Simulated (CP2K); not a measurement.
# HF/3-21G run of ZrO2 (zirconia)

Aim: the energy change on altering one bond length of ZrO2 (zirconia) at HF/3-21G, from 2 runs. 

Program for the calculation: CP2K 2026.2.

7 further runs of the same task are left out: 2 that didn't finish, 5 set aside as unsound or not needed.

### 1 Starting point

The species is ZrO2 (3 atoms), meant as a singlet with charge 0. As SMILES, `[O]=[Zr]=[O]`. The coordinates come from a PBE0-D4/def2-TZVP relaxation.

Bond lengths: O1–Zr2 1.761 Å, Zr2–O3 1.761 Å. Angles: O1–Zr2–O3 107.9°.

### 2 A single-point energy at HF/3-21G

Input file calc.inp:

```
&GLOBAL
    PROJECT calc
    RUN_TYPE ENERGY
    PRINT_LEVEL MEDIUM
&END GLOBAL

&FORCE_EVAL
    METHOD Quickstep
    &DFT
        BASIS_SET_FILE_NAME ./3_21g.basis
        POTENTIAL_FILE_NAME POTENTIAL
        &QS
            METHOD GAPW
            EPS_DEFAULT 1.0E-10
        &END QS
        &MGRID
            CUTOFF 280
            REL_CUTOFF 50
            NGRIDS 4
        &END MGRID
        &POISSON
            PERIODIC NONE
            POISSON_SOLVER MULTIPOLE
        &END POISSON
        ! self-consistent field
        &SCF
            SCF_GUESS ATOMIC
            EPS_SCF 1.0E-06
            MAX_SCF 50
            &OT
                MINIMIZER DIIS
                PRECONDITIONER FULL_ALL
            &END OT
            &OUTER_SCF
                EPS_SCF 1.0E-06
                MAX_SCF 10
            &END OUTER_SCF
        &END SCF
        &XC
            &XC_FUNCTIONAL NONE
            &END XC_FUNCTIONAL
            ! exact exchange
            &HF
                FRACTION 1
                &SCREENING
                    EPS_SCHWARZ 1.0E-10
                &END SCREENING
                &MEMORY
                    MAX_MEMORY 1050
                &END MEMORY
            &END HF
        &END XC
        ! extra output
        &PRINT
            &MOMENTS
                PERIODIC F
                REFERENCE COM
                MAX_MOMENT 1
            &END MOMENTS
            &MO_CUBES
                NLUMO 3
                NHOMO -1
                WRITE_CUBE F
            &END MO_CUBES
            &LOWDIN ON
            &END LOWDIN
            &HIRSHFELD OFF
            &END HIRSHFELD
            &MO_MOLDEN ON
                NDIGITS 8
                NLUMO 3
            &END MO_MOLDEN
        &END PRINT
    &END DFT
    ! atoms, cell and kinds
    &SUBSYS
        &CELL
            ABC 8.7 9 8.1
            PERIODIC NONE
        &END CELL
        &COORD
            O      0.654500     1.252500     0.388400
            Zr     0.348500    -0.481700     0.351800
            O     -1.003000    -0.770800    -0.740100
        &END COORD
        &TOPOLOGY
            &CENTER_COORDINATES
            &END CENTER_COORDINATES
        &END TOPOLOGY
        &KIND O
            BASIS_SET 3-21G
            POTENTIAL ALL
            LEBEDEV_GRID 194
            RADIAL_GRID 100
        &END KIND
        &KIND Zr
            BASIS_SET 3-21G
            POTENTIAL ALL
            LEBEDEV_GRID 194
            RADIAL_GRID 100
            &POTENTIAL
                10 18 12
                0.50000000 0
            &END POTENTIAL
        &END KIND
    &END SUBSYS
&END FORCE_EVAL
```

Started as:

```
$ OMP_NUM_THREADS=1 cp2k.psmp -i calc.inp > calc.out 2>&1
```

Output, cut to the lines that bear on the results:

```text
CP2K| version string:                                       CP2K version 2026.2
[...]
 GLOBAL| Method name                                                        CP2K
[...]
 GLOBAL| Run type                                                         ENERGY
[...]
 DFT| Spin restricted Kohn-Sham (RKS) calculation                            RKS
 DFT| Multiplicity                                                             1
[...]
 DFT| Charge                                                                   0
[...]
 QS| Method:                                                                GAPW
[...]
 QS| Density cutoff [a.u.]:                                                140.0
[...]
 QS| Relative density cutoff [a.u.]:                                        25.0
[...]
                             - Atoms:                                          3
[...]
                             - Spherical basis functions:                     54
[...]
 Number of electrons:                                                         56
[...]
     1 OT DIIS     0.15E+00    1.6     0.71633570     -3574.2782753091 -3.57E+03
[...]
    16 OT DIIS     0.15E+00    0.2     0.00000062     -3670.9764836764  1.87E-08
  *** SCF run converged in    16 steps ***
[...]
  Overlap energy of the core charge distribution:               0.00000046893423
  Self energy of the core charge distribution:              -1048.52357413214736
  Core Hamiltonian energy:                                  -2934.98638378378200
  Hartree energy:                                             136.80820440010623
  Exchange-correlation energy:                                  0.00000000000000
  Hartree-Fock Exchange energy:                              -126.49169527757050
[...]
                     Mulliken Population Analysis
 #  Atom  Element  Kind  Atomic population                           Net charge
       1     O        1          8.670706                             -0.670706
       2     Zr       2         38.658458                              1.341542
       3     O        1          8.670836                             -0.670836
 # Total charge                             56.000000                  0.000000
[...]
  Dipole moment [Debye]
    X=  0.4315825E+01 Y= -0.5986271E+01 Z=  0.4381273E+01  Total=      8.5823859
[...]
 HOMO - LUMO gap [eV] :    9.529208
 ENERGY| Total FORCE_EVAL ( QS ) energy [hartree]          -3670.976483676376120
[...]
```

Run time: 14 s. Hardware: 1 thread of Arm Neoverse V2, shared host; peak memory 0.38 GiB.

### 3 The distorted shape, same level

Input file job.inp:

```
&GLOBAL
   PROJECT_NAME job
   RUN_TYPE ENERGY
   PRINT_LEVEL MEDIUM
&END GLOBAL

&FORCE_EVAL
   METHOD QS
   &DFT
      BASIS_SET_FILE_NAME ./3_21g.basis
      POTENTIAL_FILE_NAME POTENTIAL
      &QS
         METHOD GAPW
         EPS_DEFAULT 1.0E-10
      &END QS
      &MGRID
         CUTOFF 280
         REL_CUTOFF 50
         NGRIDS 4
      &END MGRID
      ! isolated system
      &POISSON
         PERIODIC NONE
         POISSON_SOLVER MULTIPOLE
      &END POISSON
      ! self-consistent field
      &SCF
         SCF_GUESS ATOMIC
         EPS_SCF 1.0E-06
         MAX_SCF 50
         &OT
            MINIMIZER DIIS
            PRECONDITIONER FULL_ALL
         &END OT
         &OUTER_SCF
            EPS_SCF 1.0E-06
            MAX_SCF 5
         &END OUTER_SCF
      &END SCF
      ! functional
      &XC
         &XC_FUNCTIONAL NONE
         &END XC_FUNCTIONAL
         &HF
            FRACTION 1
            &SCREENING
               EPS_SCHWARZ 1.0E-10
            &END SCREENING
            &MEMORY
               MAX_MEMORY 1050
            &END MEMORY
         &END HF
      &END XC
      &PRINT
         &MOMENTS
            PERIODIC F
            REFERENCE COM
            MAX_MOMENT 1
         &END MOMENTS
         &MO_CUBES
            NLUMO 5
            NHOMO -1
            WRITE_CUBE F
         &END MO_CUBES
         &LOWDIN ON
         &END LOWDIN
         &HIRSHFELD OFF
         &END HIRSHFELD
         &MO_MOLDEN ON
            NDIGITS 8
            NLUMO 5
         &END MO_MOLDEN
      &END PRINT
   &END DFT
   ! atoms, cell and kinds
   &SUBSYS
      &CELL
         ABC 8.7 9.3 8.1
         PERIODIC NONE
      &END CELL
      &COORD
         UNIT bohr
         O      1.3235717     2.8585018     0.7443461
         Zr     0.6585696    -0.9102811     0.6648057
         O     -1.8953953    -1.4566009    -1.3985863
      &END COORD
      &TOPOLOGY
         &CENTER_COORDINATES
         &END CENTER_COORDINATES
      &END TOPOLOGY
      &KIND O
         BASIS_SET 3-21G
         POTENTIAL ALL
         LEBEDEV_GRID 194
         RADIAL_GRID 100
      &END KIND
      &KIND Zr
         BASIS_SET 3-21G
         POTENTIAL ALL
         LEBEDEV_GRID 194
         RADIAL_GRID 100
         &POTENTIAL
            10 18 12
            0.50000000 0
         &END POTENTIAL
      &END KIND
   &END SUBSYS
&END FORCE_EVAL
```

Started as:

```
$ OMP_NUM_THREADS=1 cp2k.psmp -i job.inp -o job.out
```

Output, cut to the lines that bear on the results:

```text
CP2K| version string:                                       CP2K version 2026.2
[...]
 GLOBAL| Method name                                                        CP2K
[...]
 GLOBAL| Run type                                                         ENERGY
[...]
 DFT| Spin restricted Kohn-Sham (RKS) calculation                            RKS
 DFT| Multiplicity                                                             1
[...]
 DFT| Charge                                                                   0
[...]
 QS| Method:                                                                GAPW
[...]
 QS| Density cutoff [a.u.]:                                                140.0
[...]
 QS| Relative density cutoff [a.u.]:                                        25.0
[...]
                             - Atoms:                                          3
[...]
                             - Spherical basis functions:                     54
[...]
 Number of electrons:                                                         56
[...]
     1 OT DIIS     0.15E+00    1.6     0.71201209     -3575.2552761855 -3.58E+03
[...]
    21 OT DIIS     0.15E+00    0.2     0.00000083     -3670.9251399955 -2.26E-08
  *** SCF run converged in    21 steps ***
[...]
  Overlap energy of the core charge distribution:               0.00000023507532
  Self energy of the core charge distribution:              -1048.52357413214736
  Core Hamiltonian energy:                                  -2935.34952622683795
  Hartree energy:                                             137.32202768018752
  Exchange-correlation energy:                                  0.00000000000000
  Hartree-Fock Exchange energy:                              -126.33441022485700
[...]
                     Mulliken Population Analysis
 #  Atom  Element  Kind  Atomic population                           Net charge
       1     O        1          8.655627                             -0.655627
       2     Zr       2         38.701787                              1.298213
       3     O        1          8.642585                             -0.642585
 # Total charge                             56.000000                 -0.000000
[...]
  Dipole moment [Debye]
    X=  0.3773241E+01 Y= -0.7527482E+01 Z=  0.4127915E+01  Total=      9.3776338
[...]
 HOMO - LUMO gap [eV] :    8.147263
 ENERGY| Total FORCE_EVAL ( QS ) energy [hartree]          -3670.925139995460995
[...]
```

Run time: 17 s. Hardware: 1 thread of Arm Neoverse V2, shared host; peak memory 0.38 GiB.

### 4 What came out

At HF/3-21G:

```
                                                          quantity           value
                                         first shape: total energy  -3670.97648 Eh
                                        first shape: dipole moment          8.58 D
                                          first shape: HOMO energy        -9.92 eV
                                          first shape: LUMO energy        -0.39 eV
                                        first shape: HOMO–LUMO gap         9.53 eV
                                     distorted shape: total energy  -3670.92514 Eh
                                    distorted shape: dipole moment          9.38 D
                                      distorted shape: HOMO energy        -8.80 eV
                                      distorted shape: LUMO energy        -0.66 eV
                                    distorted shape: HOMO–LUMO gap         8.15 eV
energy change with the O1–Zr2 bond stretched from 1.761 to 2.026 Å        1.397 eV
```

In words: With the O1–Zr2 bond stretched from 1.761 to 2.026 Å the energy rises by 1.40 eV (135 kJ/mol). The first shape isn't relaxed at this level, so the change isn't measured from a minimum. Relativity is left out (first shape) although the molecule holds a heavy atom. Relativity is left out (distorted shape) although the molecule holds a heavy atom.
